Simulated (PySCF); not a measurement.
# C4H2AlF: the cost of one run

Programs: PySCF 2.14.0, with density-fitted response routines of our own. Each step states its level of theory. These are calculated values for one molecule in the gas phase, unless marked as measured. Atoms are numbered from 0 throughout.

### Step 1. The molecule as given

8 atoms, charge 0, multiplicity 1; geometry from: GFN2-xTB. The atoms were then displaced at random by about 0.01 Å, so the start is not that level's minimum.

Bonds of the start (Å): C0–C1 1.22, C1–Al2 1.95, Al2–F3 1.65, Al2–C4 1.92, C4–C5 1.21, C0–H6 1.06, C5–H7 1.04.

### Step 2. Optimising the geometry at PBE0-D3(BJ)/def2-SVP

Job settings and geometry (Å):

```
{"job": {"xc": "PBE0", "basis": "def2-SVP", "d3": "d3bj", "grid": 1, "shake": 0.01, "kind": "geom"}, "charge": 0, "multiplicity": 1}
C      2.448700     1.449760     0.782450
C      1.542540     0.752320     0.360950
Al     0.147160    -0.407600    -0.344000
F      0.533520    -1.200040    -1.743250
C     -1.569610    -0.720930     0.455580
C     -2.659770    -0.910940     0.950040
H      3.201400     2.102050     1.145180
H     -3.588800    -1.083760     1.375420
```

On the command line:

```
> OMP_NUM_THREADS=1 python probes_run.py task.json out
```

The driver reads the jobs from task.json and runs them one after another.

Q: Estimate the wall time and peak memory of this first job on 1 thread of Arm Neoverse V2, shared host.

About 20 s, with a peak of 0.39 GiB.
